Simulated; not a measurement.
# doublet [GeH2]+: levels of theory compared

Wanted: a comparison of 6 runs (U-revPBE/STO-3G, UCAM-B3LYP/STO-3G, UHSE06/STO-3G, UPBE/STO-3G, RPA@PBE/STO-3G, UCCSD/STO-3G) of doublet [GeH2]+. 

The calculation is run with an electronic-structure code.

41 further runs of the same task are left out: 7 that didn't finish, 34 set aside as unsound or not needed.

## Step 1: The system as given

[GeH2]+ has 3 atoms, charge +1, and is taken as a doublet. As SMILES of the parent species, `[GeH2]`. Geometry: relaxed at PBE0-D4/def2-TZVP. That shape belongs to the parent species and isn't relaxed for this state.

Bond lengths: Ge1–H2 1.595 Å, Ge1–H3 1.594 Å. Angles: H2–Ge1–H3 90.6°.

## Step 2: A single-point energy at U-revPBE/STO-3G (run 1)

The input, in.yaml:

```yaml
crystal:
  periodic: [false, false, false]
  atoms:
    - {symbol: Ge, position_ang: [-0.570100, 0.405100, -0.263700]}
    - {symbol: H, position_ang: [0.783000, 0.743600, 0.509000]}
    - {symbol: H, position_ang: [-0.212900, -1.148700, -0.245300]}
basis:
  gaussian:
    orbitals: STO-3G
accuracy: high
hamiltonian:
  xc: {name: revPBE}
total_charge: 1
magnetization:
  spin_polarized: true
  initial_magnetization: 1
```

On the command line:

```sh
$ dft run in.yaml --threads 1 --pin off --max-ram 2610MiB --events-out events.jsonl --progress --plain --runs-dir runs
```

What it wrote:

```text
Warning: RAYON_NUM_THREADS=1 ignored (pool sized by the plan → 1); use --threads N
Functional definition: revPBE
  name "revPBE"
  parameter kappa = 1.245
  parameter beta = 0.06672455060314922
  exchange = pbe_x(kappa = kappa, mu = beta*pi^2/3)
  correlation = pbe_c(beta = beta)
235 factors; integrals over basis functions are off by at most 1.3e-8 eV
mean field evaluation 1: about -55760.7774 eV, gradient 1.0e2 eV
mean field evaluation 2: about -55866.1986 eV, gradient 4.1e1 eV
mean field evaluation 4: about -55883.1734 eV, gradient 6.5e0 eV
mean field evaluation 8: about -55883.5895 eV, gradient 4.0e-2 eV
mean field evaluation 16: about -55883.5895 eV, gradient 4.0e-6 eV
mean field evaluation 32: about -55875.5132 eV, gradient 1.4e-3 eV
mean field evaluation 64: about -55883.3685 eV, gradient 2.7e0 eV
mean field -55883.58947348 eV, -2053.6840338930 hartree, gradient 9.6e-8 eV, S^2 0.750531; 4 other end points of the search recorded, 0 dependent functions left out
reference -55883.58947547 eV, -2053.6840339660 hartree; 17, 16 occupied and 3, 4 virtual orbitals, 235 factors
Total energy: -55883.58947547 eV, -2053.6840339660 hartree
```

Run time: 2.5 s. Hardware: 1 thread of AMD EPYC 7R43 (Zen 3), shared host; peak memory 0.12 GiB.

## Step 3: A single-point energy at UCAM-B3LYP/STO-3G (run 2)

The input, run.yaml:

```yaml
crystal:
  periodic: [false, false, false]
  atoms:
    - {symbol: Ge, position_ang: [-0.570100, 0.405100, -0.263700]}
    - {symbol: H, position_ang: [0.783000, 0.743600, 0.509000]}
    - {symbol: H, position_ang: [-0.212900, -1.148700, -0.245300]}
basis:
  gaussian: {orbitals: STO-3G}
total_charge: 1
magnetization: {spin_polarized: true, initial_magnetization: 1}
hamiltonian: {xc: {name: CAM-B3LYP}}
accuracy: high
```

On the command line:

```sh
$ dft run run.yaml --threads 1 --pin off --max-ram 2610MiB --events-out events.jsonl --progress --plain --runs-dir runs
```

What it wrote (excerpt; [...] marks lines left out):

```text
Warning: RAYON_NUM_THREADS=1 ignored (pool sized by the plan → 1); use --threads N
Functional definition: CAM-B3LYP
  name "CAM-B3LYP"
[...]
235 factors; integrals over basis functions are off by at most 1.3e-8 eV
82 factors; integrals over basis functions are off by at most 1.2e-9 eV
[...]
mean field -55889.76039324 eV, -2053.9108110115 hartree, gradient 5.0e-8 eV, S^2 0.751468; 4 other end points of the search recorded, 0 dependent functions left out
reference -55889.76040430 eV, -2053.9108114176 hartree; 17, 16 occupied and 3, 4 virtual orbitals, 235 factors
Total energy: -55889.76040430 eV, -2053.9108114176 hartree
```

Run time: 1.7 s. Hardware: 1 thread of AMD EPYC 7R43 (Zen 3), shared host; peak memory 0.12 GiB.

Runs 3 to 5 aren't shown in full; the table further down has their settings and results.

## Step 4: The energy at UCCSD/STO-3G (run 6)

The input, run.yaml:

```yaml
crystal:
  periodic: [false, false, false]
  atoms:
    - {symbol: Ge, position_ang: [-0.570100, 0.405100, -0.263700]}
    - {symbol: H, position_ang: [0.783000, 0.743600, 0.509000]}
    - {symbol: H, position_ang: [-0.212900, -1.148700, -0.245300]}
basis:
  gaussian:
    orbitals: STO-3G
total_charge: 1
magnetization:
  spin_polarized: true
  initial_magnetization: 1
correlation:
  method: ccsd
  frozen_orbitals: {Ge: 9, H: 0}
accuracy: high
scf:
  omitted_lower_state_checks: [cluster_reference, increment]
```

On the command line:

```sh
$ dft run run.yaml --threads 1 --pin off --max-ram 2610MiB --events-out events.jsonl --progress --plain --runs-dir runs
```

What it wrote:

```text
Warning: RAYON_NUM_THREADS=1 ignored (pool sized by the plan → 1); use --threads N
[... 11 lines left out ...]
9 core orbitals not correlated: weight in the atoms' cores, before any rotation towards them, 1.000 or more for the frozen orbitals, at most 0.000 for the correlated occupied ones
[... 21 lines left out ...]
Total energy: -55855.34539878 eV, -2052.6460832921 hartree
Checks for a lower state left out: cluster_reference, increment
```

Run time: 0.4 s. Hardware: 1 thread of AMD EPYC 7R43 (Zen 3), shared host.

## Step 5: All runs side by side

| run | level | frozen core orbitals | energy (Eh) | ⟨S²⟩ | wall time |
| --- | --- | --- | --- | --- | --- |
| 1 | U-revPBE/STO-3G | – | -2053.684034 | 0.751 | 2.5 s |
| 2 | UCAM-B3LYP/STO-3G | – | -2053.910811 | 0.751 | 1.7 s |
| 3 | UHSE06/STO-3G | – | -2053.649533 | 0.751 | 1.7 s |
| 4 | UPBE/STO-3G | – | -2053.476958 | 0.750 | 2.7 s |
| 5 | RPA@PBE/STO-3G | 9 | -2052.662745 | 0.750 | 4.5 s |
| 6 | UCCSD/STO-3G | 9 | -2052.646083 | 0.753 | 0.4 s |

## Step 6: Summary of results

| quantity | value |
| --- | --- |
| run 6: total energy | -2052.64608 Eh |
| run 6: correlation energy (9 core orbitals frozen) | -45.5 mEh |
| run 6: ⟨S²⟩ of the reference determinant | 0.753 |
| run 6: T1 diagnostic | 0.006 |

In words: Totals of different functionals can't be ranked against each other. In runs 1, 2, 3, 4, 5, 6 the basis is minimal, so the values are rough. All runs together took 14 s, the longest 4.5 s.
